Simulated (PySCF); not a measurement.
# MP2/pcseg-1 run of CH3FMgO (SMILES C[O][Mg][F])

Aim: the vertical ionisation energy of CH3FMgO at MP2/pcseg-1, from 2 runs. Input form: a Python script.

Program for the calculation: PySCF 2.14.0.

### Step 1. The molecule

The species is CH3FMgO (7 atoms), meant as a singlet with charge 0. As SMILES, `C[O][Mg][F]`. The shape is that of a PBE0-D4/def2-TZVP optimisation.

Bond lengths: C1–O2 1.378 Å, O2–Mg3 1.751 Å, Mg3–F4 1.751 Å, C1–H5 1.099 Å, C1–H6 1.099 Å, C1–H7 1.099 Å. Angles: C1–O2–Mg3 179.9°, O2–Mg3–F4 180.0°, O2–C1–H5 111.7°, O2–C1–H6 111.7°, O2–C1–H7 111.7°, H5–C1–H6 107.2°, H5–C1–H7 107.2°, H6–C1–H7 107.2°.

### Step 2. A single-point energy at MP2/pcseg-1

File job.py:

```python
# C[O][Mg][F]
from pyscf import gto, scf, mp

mol = gto.Mole()
mol.atom = [
    ('C', (0.037100, 1.151300, 0.108000)),
    ('O', (0.003500, -0.219500, -0.025400)),
    ('Mg', (-0.038900, -1.961400, -0.198500)),
    ('F', (-0.081300, -3.703000, -0.371700)),
    ('H', (-0.803400, 1.630300, -0.413600)),
    ('H', (-0.017500, 1.457700, 1.162100)),
    ('H', (0.961800, 1.576700, -0.306600)),
]
mol.max_memory = 1860
mol.spin = 0
mol.verbose = 3
mol.basis = 'pcseg-1'
mol.build()

mf = scf.RHF(mol)
mf.conv_tol = 1e-10
mf.kernel()
if not mf.converged:
    mf = mf.newton().run(mf.mo_coeff, mf.mo_occ)

pt = mp.MP2(mf, frozen=4).run()
energy = pt.e_tot
print('E(%s) = %.9f' % ('MP2', energy))
```

Run with:

```console
$ OMP_NUM_THREADS=1 python job.py
```

Standard output:

```text
converged SCF energy = -413.528358759268
E(RMP2) = -414.069738885161  E_corr = -0.541380125892232
E(SCS-RMP2) = -414.056691699781  E_corr = -0.528332940512392
E(MP2) = -414.069738885
```

Wall time 1.4 s (1 thread of Arm Neoverse V1, shared host); peak memory 0.15 GiB.

### Step 3. The doublet cation, same level

File start.xyz:

```xyz
7
CH3FMgO
C      0.037100     1.151300     0.108000
O      0.003500    -0.219500    -0.025400
Mg    -0.038900    -1.961400    -0.198500
F     -0.081300    -3.703000    -0.371700
H     -0.803400     1.630300    -0.413600
H     -0.017500     1.457700     1.162100
H      0.961800     1.576700    -0.306600
```

File run.py:

```python
from pyscf import gto, mp

system = gto.M(
    atom='start.xyz',
    charge=1,
    basis='pcseg-1',
    verbose=4,
    spin=1,
    max_memory=1860,
)

hf = system.UHF()
hf.conv_tol = 1e-10
hf.kernel()
if not hf.converged:
    hf = hf.newton().run(hf.mo_coeff, hf.mo_occ)

pt = mp.MP2(hf, frozen=4).run()
e_tot = pt.e_tot
print('E = %.10f Eh' % e_tot)
```

Run with:

```console
$ OMP_NUM_THREADS=1 python run.py
```

Standard output:

```text
PySCF version 2.14.0

[INPUT] num. atoms = 7
[INPUT] num. electrons = 37
[INPUT] charge = 1
[INPUT] spin (= nelec alpha-beta = 2S) = 1
[INPUT] symmetry False subgroup None
[INPUT] Mole.unit = angstrom
[INPUT] Symbol           X                Y                Z      unit          X                Y                Z       unit  Magmom
[INPUT]  1 C      0.037100000000   1.151300000000   0.108000000000 AA    0.070108839221   2.175641687212   0.204090421453 Bohr   0.0
[INPUT]  2 O      0.003500000000  -0.219500000000  -0.025400000000 AA    0.006614041436  -0.414794884342  -0.047999043564 Bohr   0.0
[INPUT]  3 Mg    -0.038900000000  -1.961400000000  -0.198500000000 AA   -0.073510346246  -3.706508820722  -0.375110635726 Bohr   0.0
[INPUT]  4 F     -0.081300000000  -3.703000000000  -0.371700000000 AA   -0.153634733927  -6.997655839264  -0.702411200501 Bohr   0.0
[INPUT]  5 H     -0.803400000000   1.630300000000  -0.413600000000 AA   -1.518205968476   3.080820500878  -0.781590725120 Bohr   0.0
[INPUT]  6 H     -0.017500000000   1.457700000000   1.162100000000 AA   -0.033070207180   2.754653771778   2.196050729357 Bohr   0.0
[INPUT]  7 H      0.961800000000   1.576700000000  -0.306600000000 AA    1.817538586607   2.979531180602  -0.579390029792 Bohr   0.0

nuclear repulsion = 132.585519482463
number of shells = 17
number of NR pGTOs = 129
number of NR cGTOs = 67
basis = pcseg-1
ecp = {}

******** <class 'pyscf.scf.uhf.UHF'> ********
method = UHF
initial guess = minao
damping factor = 0
level_shift factor = 0
DIIS = <class 'pyscf.scf.diis.CDIIS'>
diis_start_cycle = 1
diis_space = 8
diis_damp = 0
SCF conv_tol = 1e-10
SCF conv_tol_grad = None
SCF max_cycles = 50
direct_scf = True
direct_scf_tol = 1e-13
number electrons alpha = 19  beta = 18
Set gradient conv threshold to 1e-05
init E= -413.453775898321
[... the frontier-level lines of each cycle are left out ...]


cycle= 1 E= -413.029933028615  delta_E= 0.424  |g|= 0.523  |ddm|= 1.79
cycle= 2 E= -413.140491654328  delta_E= -0.111  |g|= 0.362  |ddm|= 0.578
cycle= 3 E= -413.188410213482  delta_E= -0.0479  |g|= 0.0739  |ddm|= 0.216
cycle= 4 E= -413.200328476939  delta_E= -0.0119  |g|= 0.0525  |ddm|= 0.123
cycle= 5 E= -413.206498080563  delta_E= -0.00617  |g|= 0.0306  |ddm|= 0.0843
cycle= 6 E= -413.209870708946  delta_E= -0.00337  |g|= 0.00826  |ddm|= 0.0966
cycle= 7 E= -413.21001430115  delta_E= -0.000144  |g|= 0.00342  |ddm|= 0.0179
cycle= 8 E= -413.210035930957  delta_E= -2.16e-05  |g|= 0.00123  |ddm|= 0.00874
cycle= 9 E= -413.210038822982  delta_E= -2.89e-06  |g|= 0.00049  |ddm|= 0.00317
cycle= 10 E= -413.210039211315  delta_E= -3.88e-07  |g|= 0.000287  |ddm|= 0.00119
cycle= 11 E= -413.210039316954  delta_E= -1.06e-07  |g|= 0.000108  |ddm|= 0.000674
cycle= 12 E= -413.210039332482  delta_E= -1.55e-08  |g|= 3.94e-05  |ddm|= 0.000213
cycle= 13 E= -413.210039335466  delta_E= -2.98e-09  |g|= 1.51e-05  |ddm|= 9.25e-05
cycle= 14 E= -413.210039336055  delta_E= -5.89e-10  |g|= 6.01e-06  |ddm|= 4.28e-05
cycle= 15 E= -413.210039336159  delta_E= -1.04e-10  |g|= 3.19e-06  |ddm|= 1.56e-05
cycle= 16 E= -413.21003933619  delta_E= -3.07e-11  |g|= 1.92e-06  |ddm|= 7.31e-06
Extra cycle  E= -413.210039336195  delta_E= -4.89e-12  |g|= 1.48e-06  |ddm|= 2.47e-06
converged SCF energy = -413.210039336195  <S^2> = 0.75950718  2S+1 = 2.0094847

******** <class 'pyscf.mp.ump2.UMP2'> ********
nocc = (np.int64(15), np.int64(14)), nmo = (63, 63)
frozen orbitals 4
E(UMP2) = -413.703408891022  E_corr = -0.49336955482743
E(SCS-UMP2) = -413.693084131043  E_corr = -0.483044794847948
E_corr(same-spin) = -0.125767697244194
E_corr(oppo-spin) = -0.367601857583236
E = -413.7034088910 Eh
```

Run time: 2 s. Hardware: 1 thread of Arm Neoverse V1, shared host; peak memory 0.16 GiB.

### Step 4. Results

At MP2/pcseg-1, 4 core orbitals frozen:

| quantity | value |
| --- | --- |
| singlet CH3FMgO: total energy | -414.06974 Eh |
| singlet CH3FMgO: dipole moment (Hartree–Fock density) | 1.83 D |
| singlet CH3FMgO: HOMO energy (Hartree–Fock orbitals) | -11.04 eV |
| singlet CH3FMgO: LUMO energy (Hartree–Fock orbitals) | 0.99 eV |
| singlet CH3FMgO: HOMO–LUMO gap (Hartree–Fock orbitals) | 12.04 eV |
| singlet CH3FMgO: correlation energy (4 core orbitals frozen) | -541.4 mEh |
| doublet cation: total energy | -413.70341 Eh |
| doublet cation: HOMO energy (Hartree–Fock orbitals) (highest over α and β) | -19.04 eV |
| doublet cation: LUMO energy (Hartree–Fock orbitals) (lowest over α and β) | -6.56 eV |
| doublet cation: correlation energy (4 core orbitals frozen) | -493.4 mEh |
| doublet cation: ⟨S²⟩ of the reference determinant | 0.760 |
| vertical ionisation energy (to the doublet cation) | 9.968 eV |

Removing an electron at fixed nuclei costs 9.97 eV (962 kJ/mol). Mulliken charges (doublet cation) of the mean-field density run from -0.78 on F4 to +1.77 on Mg3; they depend strongly on the basis.
